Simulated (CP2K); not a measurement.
# PM6 run of C4H2F4 (SMILES F/C=C(F)/C(F)=C\F)

Aim: the energy difference between two shapes of C4H2F4 at PM6, from 2 runs. 

Program for the calculation: CP2K 2026.2.

2 further runs of the same task are left out: 2 set aside as unsound or not needed.

## 1. Starting point

The species is C4H2F4 (10 atoms), meant as a singlet with charge 0. SMILES: `F/C=C(F)/C(F)=C\F`. The coordinates come from a GFN2-xTB relaxation. This is one conformer, not always the lowest.

Bond lengths: F1–C2 1.329 Å, C2–C3 1.336 Å, C3–F4 1.339 Å, C3–C5 1.454 Å, C5–F6 1.348 Å, C5–C7 1.335 Å, C7–F8 1.325 Å, C2–H9 1.079 Å, C7–H10 1.080 Å. Some angles: F1–C2–C3 122.7°, C2–C3–F4 121.5°, C2–C3–C5 122.9°, F4–C3–C5 115.6°, C3–C5–F6 114.1°, C3–C5–C7 129.0°, F6–C5–C7 116.9°, C5–C7–F8 123.0°, F1–C2–H9 113.9°, C3–C2–H9 123.4°.

## 2. A single-point energy at PM6

The input, molecule.inp:

```
&GLOBAL
 PROJECT_NAME molecule
 RUN_TYPE ENERGY
 PRINT_LEVEL MEDIUM
&END GLOBAL

&FORCE_EVAL
 METHOD QS
 &DFT
  CHARGE 0
  MULTIPLICITY 1
  ! Quickstep
  &QS
   METHOD PM6
   EPS_DEFAULT 1.0E-10
   &SE
    &COULOMB
     CUTOFF [angstrom] 50
     RC_RANGE [angstrom] 0
    &END COULOMB
    &EXCHANGE
     CUTOFF [angstrom] 50
     RC_RANGE [angstrom] 0
    &END EXCHANGE
   &END SE
  &END QS
  &POISSON
   PERIODIC NONE
   POISSON_SOLVER ANALYTIC
  &END POISSON
  ! SCF settings
  &SCF
   SCF_GUESS ATOMIC
   EPS_SCF 1.0E-06
   MAX_SCF 80
   ADDED_MOS 8
   &DIAGONALIZATION
    ALGORITHM STANDARD
   &END DIAGONALIZATION
   &MIXING
    METHOD DIRECT_P_MIXING
    ALPHA 0.4
   &END MIXING
  &END SCF
  &PRINT
   &MOMENTS
    PERIODIC F
    REFERENCE COM
    MAX_MOMENT 1
   &END MOMENTS
   &MO ON
    ENERGIES T
    OCCUPATION_NUMBERS T
    NDIGITS 6
    &EACH
     QS_SCF 0
    &END EACH
    ADD_LAST NUMERIC
   &END MO
   &HIRSHFELD OFF
   &END HIRSHFELD
  &END PRINT
 &END DFT
 &SUBSYS
  &CELL
   ABC [angstrom] 11.4 11.3 12.4
   PERIODIC NONE
  &END CELL
  &COORD
   F     -1.763170    -1.544280     1.874930
   C     -1.045300    -0.525460     1.414700
   C     -0.396340    -0.568750     0.247370
   F     -0.433670    -1.654790    -0.534660
   C      0.391500     0.543420    -0.259670
   F      0.410220     1.620080     0.551700
   C      1.082940     0.633250    -1.398660
   F      1.148920    -0.351410    -2.283370
   H     -1.034540     0.333040     2.068050
   H      1.639450     1.514910    -1.680400
  &END COORD
  &TOPOLOGY
   &CENTER_COORDINATES
   &END CENTER_COORDINATES
  &END TOPOLOGY
 &END SUBSYS
&END FORCE_EVAL
```

Launch:

```console
OMP_NUM_THREADS=1 cp2k.psmp -i molecule.inp -o molecule.out
```

The log of the run:

```text
CP2K| version string:                                       CP2K version 2026.2
[...]
 GLOBAL| Method name                                                        CP2K
[...]
 GLOBAL| Run type                                                         ENERGY
[...]
                             - Atoms:                                         10
[...]
                             - Spherical basis functions:                     34
[...]
 Number of electrons:                                                         46
[...]
     1 P_Mix/Diag. 0.40E+00    0.0     0.64403204       -80.0001128607 -8.00E+01
[...]
    18 DIIS/Diag.  0.21E-06    0.0     0.00000023       -88.1945036231 -3.28E-12
  *** SCF run converged in    18 steps ***
  Core-core repulsion energy [eV]:                           4815.33336280487674
  Core Hamiltonian energy [eV]:                             -3969.04453103379001
  Two-electron integral energy [eV]:                        -6492.36664779608964
  Electronic energy [eV]:                                   -7215.22785493183528
  Total energy [eV]:                                        -2399.89449212695854
  Atomic reference energy [eV]:                              2393.36784096222209
  Heat of formation [kcal/mol]:                              -150.50816329125863
[...]
 SE_DIPOLE| Moment [Debye]         -0.67985112      -1.85958110      -0.26530333
 SE_DIPOLE| Derivative [a.u.]       0.00000000       0.00000000       0.00000000
 ENERGY| Total FORCE_EVAL ( QS ) energy [hartree]            -88.194503623112482
[...]
```

Wall time 1.7 s (1 thread of Intel Xeon Platinum 8259CL at 2.50GHz (Skylake/Cascade Lake), shared host); peak memory 0.18 GiB.

## 3. The distorted shape

The input, molecule.inp:

```
&global
  project_name molecule
  run_type ENERGY
  print_level MEDIUM
&end global

&force_eval
  method QUICKSTEP
  &dft
    &qs
      method PM6
      eps_default 1.0E-10
      &se
        &coulomb
          cutoff [angstrom] 50
          rc_range [angstrom] 0
        &end coulomb
        &exchange
          cutoff [angstrom] 50
          rc_range [angstrom] 0
        &end exchange
      &end se
    &end qs
    &poisson
      periodic NONE
      poisson_solver ANALYTIC
    &end poisson
    &scf
      scf_guess ATOMIC
      eps_scf 1.0E-06
      max_scf 80
      added_mos 8
      &diagonalization
        algorithm STANDARD
      &end diagonalization
      &mixing
        method DIRECT_P_MIXING
        alpha 0.4
      &end mixing
    &end scf
    &print
      &moments
        periodic F
        reference COM
        max_moment 1
      &end moments
      &mo ON
        energies T
        occupation_numbers T
        ndigits 6
        &each
          qs_scf 0
        &end each
        add_last NUMERIC
      &end mo
      &hirshfeld OFF
      &end hirshfeld
    &end print
  &end dft
  &subsys
    &cell
      abc 11.4 11.3 12.3
      periodic NONE
    &end cell
    &coord
      F     -1.762357    -1.567086     1.865746
      C     -1.107432    -0.547489     1.452275
      C     -0.362452    -0.592431     0.258281
      F     -0.455027    -1.669325    -0.529461
      C      0.376000     0.529440    -0.270711
      F      0.343337     1.607046     0.529240
      C      1.104502     0.648530    -1.416057
      F      1.163181    -0.357731    -2.264972
      H     -1.025570     0.312550     2.042451
      H      1.621378     1.495488    -1.684116
    &end coord
    &topology
      &center_coordinates
      &end center_coordinates
    &end topology
  &end subsys
&end force_eval
```

Launch:

```console
OMP_NUM_THREADS=1 cp2k.psmp -i molecule.inp -o molecule.out
```

The log of the run:

```text
CP2K| version string:                                       CP2K version 2026.2
[...]
 GLOBAL| Method name                                                        CP2K
[...]
 GLOBAL| Run type                                                         ENERGY
[...]
                             - Atoms:                                         10
[...]
                             - Spherical basis functions:                     34
[...]
 Number of electrons:                                                         46
[...]
     1 P_Mix/Diag. 0.40E+00    0.0     0.66571860       -79.9737858575 -8.00E+01
[...]
    18 DIIS/Diag.  0.24E-06    0.0     0.00000028       -88.1843327315 -3.18E-12
  *** SCF run converged in    18 steps ***
  Core-core repulsion energy [eV]:                           4815.25748514149018
  Core Hamiltonian energy [eV]:                             -3968.97813910726927
  Two-electron integral energy [eV]:                        -6491.79414825185540
  Electronic energy [eV]:                                   -7214.87521323319743
  Total energy [eV]:                                        -2399.61772809170725
  Atomic reference energy [eV]:                              2393.36784096222209
  Heat of formation [kcal/mol]:                              -144.12583251251885
[...]
 SE_DIPOLE| Moment [Debye]         -0.54456337      -1.71715392      -0.44166932
 SE_DIPOLE| Derivative [a.u.]       0.00000000       0.00000000       0.00000000
 ENERGY| Total FORCE_EVAL ( QS ) energy [hartree]            -88.184332731521280
[...]
```

It took 1.5 s on 1 thread of Intel Xeon Platinum 8259CL at 2.50GHz (Skylake/Cascade Lake), shared host; peak memory 0.19 GiB.

## 4. What came out

Level: PM6.

| quantity | value |
| --- | --- |
| first shape: total energy | -88.19450 Eh |
| first shape: dipole moment | 2.00 D |
| first shape: HOMO energy | -10.19 eV |
| first shape: LUMO energy | -0.88 eV |
| first shape: HOMO–LUMO gap | 9.30 eV |
| first shape: heat of formation | -150.5 kcal/mol |
| distorted shape: total energy | -88.18433 Eh |
| distorted shape: dipole moment | 1.85 D |
| distorted shape: HOMO energy | -9.83 eV |
| distorted shape: LUMO energy | -1.09 eV |
| distorted shape: HOMO–LUMO gap | 8.74 eV |
| distorted shape: heat of formation | -144.1 kcal/mol |
| energy change with the atoms displaced | 0.277 eV |

In words: With the atoms displaced the energy rises by 0.28 eV (26.7 kJ/mol). The first shape isn't relaxed at this level, so the change isn't measured from a minimum.
